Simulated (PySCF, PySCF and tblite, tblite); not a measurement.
# C₄H₇NOS₂: a path driven as rotation about a bond, and NMR exchange, part 2 of 2

PySCF and tblite. Atoms count from 0.

### Step 9. Shieldings, end: PBE0/pcSseg-1 in methanol

The job: settings as JSON, then the geometry in Å.

```
{"job": {"kind": "nmr", "xc": "PBE0", "basis": "pcSseg-1", "solvent": "methanol", "pop": false}, "charge": 0, "multiplicity": 1}
C      2.393754    -1.106723    -0.466631
S      1.616119     0.333744    -1.279629
S      1.250672     1.551784     0.304933
C     -0.515187     1.197643     0.744022
O     -0.748485    -0.125489     1.091208
C     -1.324946    -0.935147     0.080023
C     -2.677721    -0.519506    -0.248039
N     -3.729797    -0.152410    -0.499149
H      2.540802    -1.852055    -1.240829
H      3.347882    -0.803485    -0.048441
H      1.738723    -1.486769     0.310776
H     -1.141275     1.537456    -0.084929
H     -0.681970     1.822093     1.623259
H     -0.726790    -0.929970    -0.843594
H     -1.350716    -1.949576     0.491505
```

Log:

```text
coarse grid: 14080 points
cycle   1  E = -1082.1581085084  dE =  1.008e+00  |g| = 6.055e-01  |ddm| = 3.654e+00
cycle   2  E = -1082.0297911129  dE =  1.283e-01  |g| = 1.008e+00  |ddm| = 1.081e+00
cycle   3  E = -1082.2266551821  dE = -1.969e-01  |g| = 1.411e-01  |ddm| = 6.922e-01
cycle   4  E = -1082.2299571714  dE = -3.302e-03  |g| = 6.930e-02  |ddm| = 1.189e-01
cycle   5  E = -1082.2308677107  dE = -9.105e-04  |g| = 1.151e-02  |ddm| = 4.775e-02
cycle   6  E = -1082.2308929051  dE = -2.519e-05  |g| = 3.705e-03  |ddm| = 1.276e-02
cycle   7  E = -1082.2308960503  dE = -3.145e-06  |g| = 8.053e-04  |ddm| = 3.711e-03
final grid: 128128 points
cycle   8  E = -1082.2932197834  dE = -2.845e-05  |g| = 1.197e-02  |ddm| = 3.024e-02
cycle   9  E = -1082.2931965175  dE =  2.327e-05  |g| = 1.639e-02  |ddm| = 1.847e-02
cycle  10  E = -1082.2932482661  dE = -5.175e-05  |g| = 1.224e-03  |ddm| = 1.036e-02
cycle  11  E = -1082.2932485574  dE = -2.913e-07  |g| = 2.299e-04  |ddm| = 1.111e-03
cycle  12  E = -1082.2932485675  dE = -1.018e-08  |g| = 1.182e-04  |ddm| = 2.848e-04
cycle  13  E = -1082.2932485700  dE = -2.419e-09  |g| = 5.669e-05  |ddm| = 1.062e-04
cycle  14  E = -1082.2932485706  dE = -6.733e-10  |g| = 1.124e-05  |ddm| = 4.062e-05
converged SCF energy = -1082.2932485706

GIAO shielding tensors (ppm)
atom      isotropic    diamagn.    paramagn.     s11        s22        s33       span
  0 C      155.754     251.668     -95.914    124.029    154.906    188.327     64.298
  1 S      510.916    1056.795    -545.879    328.671    468.221    735.856    407.185
  2 S      392.512    1056.105    -663.593    272.527    343.488    561.521    288.994
  3 C      104.215     247.838    -143.623     71.382    106.119    135.142     63.761
  4 O      292.136     396.087    -103.951    253.039    301.302    322.066     69.027
  5 C      126.215     245.318    -119.103    100.043    104.419    174.182     74.139
  6 C       61.279     260.360    -199.081    -54.419    -52.750    291.007    345.426
  7 N      -24.244     340.872    -365.116   -193.963   -167.074    288.304    482.267
  8 H       29.480      28.927       0.553     24.702     25.610     38.128     13.426
  9 H       28.762      28.912      -0.150     23.842     26.782     35.662     11.821
 10 H       29.019      30.937      -1.918     23.350     29.647     34.061     10.712
 11 H       26.341      30.731      -4.390     20.065     28.671     30.286     10.221
 12 H       26.731      29.006      -2.276     21.452     26.407     32.333     10.880
 13 H       25.564      28.749      -3.186     18.400     27.552     30.739     12.340
 14 H       26.718      25.915       0.804     22.194     26.140     31.822      9.628
```

Run time: 27 s. Hardware: 1 thread of Intel Xeon Platinum 8488C, shared host; peak memory 1 GiB.

This run: HOMO -6.83 eV, LUMO -0.36 eV; dipole 4.16 D.

### Step 10. The path in numbers

The job: settings as JSON, then the geometry in Å.

```
{"job": {"smiles": "CSSCOCC#N", "charge": 0, "mult": 1, "motion": "rotation", "what": "dichalcogenide", "atoms": [1, 2], "drives": [{"terms": [["t", [0, 1, 2, 3], 1.0]], "by": 180, "n": 12}], "study": "path", "level": {"kind": "nmr", "xc": "PBE0", "basis": "pcSseg-1", "solvent": "methanol"}, "fields": [80, 100, 900], "first": 4, "seed": 683, "kind": "path"}, "charge": 0, "multiplicity": 1}
C      2.572622    -0.668267    -1.059189
S      1.244504    -1.488285    -0.121439
S      1.012233    -0.256774     1.480111
C     -0.319484     0.907820     0.921859
O     -1.591335     0.526960     1.302211
C     -2.095243    -0.631905     0.661396
C     -2.183162    -0.480317    -0.779511
N     -2.216619    -0.324580    -1.910783
H      2.778594    -1.311248    -1.907896
H      2.233791     0.305165    -1.400250
H      3.451511    -0.576233    -0.429645
H     -0.213395     1.015582    -0.163592
H     -0.112354     1.850501     1.426944
H     -1.469615    -1.511207     0.883938
H     -3.096463    -0.788469     1.073935
```

Log:

```text
stationary points (kcal/mol above the start)
  n  kind          group   xTB      DFT    lowest mode
  0  minimum      C1       0.00     0.00      28.6
  1  saddle       C1       5.09     6.03     -52.3
  2  minimum      C1       2.51     1.85      26.1

GFN2-xTB energies: T/K, barrier G, reaction G (kcal/mol), k forward, k back (1/s)
 150.00     5.13     2.39   1.04e+05   3.13e+08
 200.00     5.21     2.36   8.52e+06   3.24e+09
 250.00     5.29     2.33   1.23e+08   1.34e+10
 298.15     5.39     2.31   6.95e+08   3.41e+10
 350.00     5.50     2.28   2.67e+09   7.05e+10
 400.00     5.62     2.25   7.05e+09    1.2e+11
 500.00     5.89     2.20   2.78e+10   2.54e+11

PBE0/pcSseg-1 + D3(BJ), IEF-PCM methanol energies: T/K, barrier G, reaction G (kcal/mol), k forward, k back (1/s)
 150.00     6.07     1.73   4.41e+03   1.46e+06
 200.00     6.15     1.70   7.97e+05   5.76e+07
 250.00     6.24     1.67   1.84e+07   5.35e+08
 298.15     6.33     1.65   1.42e+08   2.29e+09
 350.00     6.45     1.62   6.88e+08   7.05e+09
 400.00     6.57     1.59   2.16e+09    1.6e+10
 500.00     6.83     1.54   1.08e+10   5.08e+10
```

Barriers by level (kcal/mol; entropies in cal/(mol K)). Zero-point and thermal terms come from xTB in every row. ΔG‡ leaves symmetry out; the rate counts one path; effective ΔG‡, where given, is the barrier that would give that rate by Eyring's equation alone:

```csv
level,ΔE‡,with zero-point,ΔH‡,ΔS‡,ΔG‡ (298 K),ΔE of reaction,k at 298 K (1/s),effective ΔG‡
GFN2-xTB,5.09,5.01,4.55,-2.8,5.39,2.51,7e+08,5.39
"PBE0/pcSseg-1 + D3(BJ), IEF-PCM methanol",6.03,5.95,5.49,-2.8,6.33,1.85,1.4e+08,6.33
```

Sites that the driver pairs across this motion, and where their lines would merge (no couplings; faster rotations or exchange between molecules can average them sooner):

```csv
nucleus,sites: shielding (ppm),proton frequency (MHz),spread (Hz),coalescence (K),lines at 298 K
17O,O4: 277.0; O4 (end): 292.1,900,1848,not given,–
13C,C5: 132.6; C5 (end): 126.2,900,1440,not given,–
13C,C3: 98.3; C3 (end): 104.2,900,1345,not given,–
1H,H13: 26.79; H13 (end): 25.56,900,1101,not given,–
1H,H12: 26.00; H12 (end): 26.73,900,655,not given,–
15N,N7: -29.6; N7 (end): -24.2,900,493,not given,–
13C,C6: 63.1; C6 (end): 61.3,900,422,not given,–
13C,C0: 157.2; C0 (end): 155.8,900,320,not given,–
```

A dash: the driver gave no coalescence for this row (it judged the minor form too scarce).

Rows that set an atom against itself at the end compare its shielding in the two forms.

Lines of quadrupolar nuclei are broad, so their coalescence could hardly be seen.

### Step 11. Summary of results

What follows sums up all 2 parts.

| quantity | value |
| --- | --- |
| barrier (PBE0/pcSseg-1 + D3(BJ), IEF-PCM methanol) | ΔE‡ 6.0, ΔG‡(298 K) 6.3 kcal/mol |
| barrier (GFN2-xTB) | ΔE‡ 5.1 kcal/mol |
| rate at 298 K | 1.4e+08 s⁻¹ |
| end of the path | 1.9 kcal/mol from the start |

**Reading.** The barrier is 6.0 kcal/mol at the DFT level (xTB: 5.1); with thermal terms and the count of paths the DFT value gives a rate of 1.4e+08 s⁻¹ at 298 K. An error of 1.4 kcal/mol changes that rate tenfold. It was not proven that each saddle links the two ends.
